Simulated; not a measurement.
# Hf3Al2Ga3: a short molecular-dynamics run, part 2 of 2

A trajectory of Hf3Al2Ga3, a partly substituted structure with 16 atoms that was not relaxed first: 30 steps of 0.5 fs under a Nosé-Hoover thermostat at 2000 K.

DFT PBE, plane waves, PAW, scalar-relativistic, no spin polarisation.

### Step 5. Snapshots as a file

Positions (Å) and forces (eV/Å):

```xyz
16
Lattice="3.603 6.490 0.064 -3.851 6.634 0.152 -0.061 0.086 5.392" Properties=species:S:1:pos:R:3:forces:R:3 pbc="T T T" time_fs=2.5 T=1963 dE=0.0722
Al   -0.330    4.503    5.442    1.101   -0.310    1.079
Al   -0.230    8.898    2.915   -0.167   -0.347   -0.097
Al   -0.081    8.551    0.181   -0.466    1.292    0.140
Al   -0.026    4.485    2.839   -0.461   -0.317   -0.687
Hf   -2.068    6.617    1.633    0.705   -0.490   -1.100
Hf   -3.052    8.092    4.174    0.330    1.448    0.734
Hf    2.573    8.036    1.459    2.789    3.182   -0.186
Hf    1.737    6.743    4.215   -0.313   -2.341    0.167
Hf    2.661    4.900    1.472   -1.163    0.300   -0.701
Hf   -2.850    5.113    4.163   -0.932   -1.286    0.302
Ga    0.738    6.645    1.587   -3.679   -2.392   -0.017
Ga   -1.660   10.706    4.216   -0.978   -0.792    1.081
Ga    1.091   10.575    1.517    1.966   -1.541   -0.135
Ga   -0.931    6.680    4.263    1.404   -0.002   -0.146
Ga   -2.425    9.078    1.506   -0.184    1.947   -0.478
Ga   -1.538    2.690    4.037    0.049    1.649    0.042
16
Lattice="3.603 6.490 0.064 -3.851 6.634 0.152 -0.061 0.086 5.392" Properties=species:S:1:pos:R:3:forces:R:3 pbc="T T T" time_fs=5.0 T=1916 dE=0.1632
Al   -0.340    4.524    5.453    1.082   -0.453    1.000
Al   -0.246    8.929    2.933   -0.188   -0.467   -0.402
Al   -0.084    8.544    0.137   -0.361    1.375    0.685
Al   -0.010    4.506    2.840   -0.580   -0.499   -0.571
Hf   -2.057    6.607    1.642    0.702   -0.404   -1.124
Hf   -3.054    8.098    4.174    0.312    1.410    0.678
Hf    2.578    8.028    1.451    2.749    3.241   -0.190
Hf    1.729    6.740    4.209   -0.220   -2.214    0.223
Hf    2.670    4.906    1.470   -1.281    0.272   -0.620
Hf   -2.861    5.108    4.162   -0.552   -1.053    0.344
Ga    0.741    6.642    1.596   -3.727   -2.172   -0.122
Ga   -1.658   10.735    4.239   -1.161   -1.006    0.980
Ga    1.080   10.565    1.518    2.112   -1.570   -0.169
Ga   -0.929    6.691    4.273    1.097   -0.244   -0.293
Ga   -2.421    9.068    1.492   -0.162    2.004   -0.427
Ga   -1.545    2.685    4.035    0.179    1.780    0.007
16
Lattice="3.603 6.490 0.064 -3.851 6.634 0.152 -0.061 0.086 5.392" Properties=species:S:1:pos:R:3:forces:R:3 pbc="T T T" time_fs=7.5 T=1861 dE=0.2698
Al   -0.347    4.545    5.467    1.054   -0.584    0.895
Al   -0.263    8.960    2.950   -0.216   -0.570   -0.699
Al   -0.088    8.539    0.094   -0.245    1.462    1.226
Al    0.005    4.527    2.839   -0.694   -0.685   -0.431
Hf   -2.046    6.596    1.650    0.676   -0.308   -1.144
Hf   -3.057    8.105    4.174    0.293    1.360    0.615
Hf    2.583    8.021    1.443    2.632    3.229   -0.187
Hf    1.721    6.735    4.203   -0.117   -2.042    0.280
Hf    2.678    4.912    1.469   -1.364    0.257   -0.528
Hf   -2.871    5.102    4.161   -0.169   -0.815    0.384
Ga    0.742    6.636    1.604   -3.673   -1.895   -0.242
Ga   -1.657   10.763    4.263   -1.340   -1.229    0.868
Ga    1.071   10.554    1.518    2.232   -1.578   -0.199
Ga   -0.925    6.701    4.283    0.773   -0.501   -0.444
Ga   -2.417    9.061    1.477   -0.135    2.031   -0.367
Ga   -1.551    2.681    4.033    0.294    1.868   -0.027
16
Lattice="3.603 6.490 0.064 -3.851 6.634 0.152 -0.061 0.086 5.392" Properties=species:S:1:pos:R:3:forces:R:3 pbc="T T T" time_fs=10.0 T=1801 dE=0.3872
Al   -0.352    4.564    5.482    1.018   -0.701    0.769
Al   -0.280    8.989    2.965   -0.248   -0.656   -0.985
Al   -0.092    8.538    0.054   -0.123    1.549    1.749
Al    0.018    4.546    2.837   -0.799   -0.873   -0.273
Hf   -2.034    6.586    1.658    0.626   -0.203   -1.159
Hf   -3.059    8.113    4.174    0.273    1.301    0.547
Hf    2.590    8.015    1.435    2.448    3.154   -0.173
Hf    1.712    6.730    4.197   -0.009   -1.827    0.335
Hf    2.686    4.918    1.466   -1.411    0.253   -0.426
Hf   -2.882    5.097    4.161    0.205   -0.578    0.422
Ga    0.739    6.629    1.612   -3.522   -1.572   -0.373
Ga   -1.657   10.790    4.288   -1.509   -1.461    0.746
Ga    1.064   10.542    1.517    2.324   -1.564   -0.224
Ga   -0.921    6.711    4.293    0.445   -0.761   -0.592
Ga   -2.413    9.054    1.462   -0.107    2.028   -0.301
Ga   -1.558    2.679    4.031    0.391    1.912   -0.063
16
Lattice="3.603 6.490 0.064 -3.851 6.634 0.152 -0.061 0.086 5.392" Properties=species:S:1:pos:R:3:forces:R:3 pbc="T T T" time_fs=12.5 T=1739 dE=0.5081
Al   -0.354    4.582    5.500    0.975   -0.805    0.627
Al   -0.297    9.016    2.978   -0.279   -0.726   -1.252
Al   -0.097    8.540    0.018   -0.002    1.623    2.234
Al    0.029    4.563    2.835   -0.893   -1.063   -0.101
Hf   -2.022    6.575    1.666    0.549   -0.092   -1.172
Hf   -3.061    8.121    4.175    0.254    1.233    0.476
Hf    2.598    8.010    1.426    2.209    3.022   -0.148
Hf    1.704    6.725    4.191    0.100   -1.570    0.389
Hf    2.694    4.924    1.464   -1.424    0.259   -0.315
Hf   -2.892    5.091    4.161    0.560   -0.347    0.455
Ga    0.733    6.621    1.620   -3.282   -1.213   -0.510
Ga   -1.658   10.815    4.313   -1.662   -1.702    0.615
Ga    1.059   10.528    1.517    2.384   -1.527   -0.244
Ga   -0.916    6.720    4.302    0.124   -1.006   -0.724
Ga   -2.409    9.050    1.447   -0.079    2.000   -0.228
Ga   -1.564    2.678    4.029    0.469    1.913   -0.101
16
Lattice="3.603 6.490 0.064 -3.851 6.634 0.152 -0.061 0.086 5.392" Properties=species:S:1:pos:R:3:forces:R:3 pbc="T T T" time_fs=15.0 T=1681 dE=0.6229
Al   -0.355    4.598    5.518    0.926   -0.893    0.471
Al   -0.316    9.042    2.989   -0.309   -0.784   -1.483
Al   -0.102    8.546   -0.014    0.108    1.672    2.653
Al    0.039    4.577    2.833   -0.973   -1.252    0.079
Hf   -2.010    6.564    1.673    0.444    0.024   -1.183
Hf   -3.063    8.129    4.176    0.237    1.159    0.403
Hf    2.606    8.006    1.418    1.926    2.846   -0.110
Hf    1.695    6.719    4.185    0.209   -1.277    0.439
Hf    2.701    4.931    1.462   -1.407    0.274   -0.195
Hf   -2.903    5.085    4.160    0.884   -0.128    0.482
Ga    0.724    6.611    1.627   -2.965   -0.831   -0.649
Ga   -1.661   10.840    4.339   -1.792   -1.949    0.475
Ga    1.056   10.513    1.516    2.413   -1.465   -0.259
Ga   -0.911    6.729    4.311   -0.178   -1.219   -0.829
Ga   -2.405    9.048    1.431   -0.051    1.949   -0.152
Ga   -1.569    2.680    4.027    0.528    1.874   -0.142
```

### Step 6. Results

This closing draws on all 2 parts.

```
                              quantity                             value
                                length                30 steps of 0.5 fs
      temperature, first and last step                   2000 and 1681 K
              temperature, second half  mean 1770 K, from 1681 to 1861 K
         potential energy, second half       +28 meV/atom from the start
largest change of the conserved energy                     0.01 meV/atom
 mean square displacement, second half   Al 0.024, Ga 0.008, Hf 0.003 Å²
```

**Reading.** Against a set 2000 K the second half averages 1770 K with a spread of 56 K (in equilibrium 16 atoms would scatter by about 422 K, over a far longer run). The conserved energy strays from its start by at most 0.01 meV/atom, under 0.1 % of the mean kinetic energy, so a step of 0.5 fs is short enough over this time. The farthest move is 0.24 Å, against a mean nearest distance of 2.5 Å at the start: no atom has changed site so far. 15 fs on 16 atoms is far too short and small for converged averages. The k-mesh is coarse for this cell.

Timing: the run behind this (16 atoms in its input) took 8.6 min of wall time on 2 threads of Arm Neoverse V1. Command: `dft run input.yaml --threads 2 --pin off --max-ram 2560MiB --backend cpu --events-out ev --progress --plain --runs-dir out`. The host was shared with other jobs. The program was a development build.
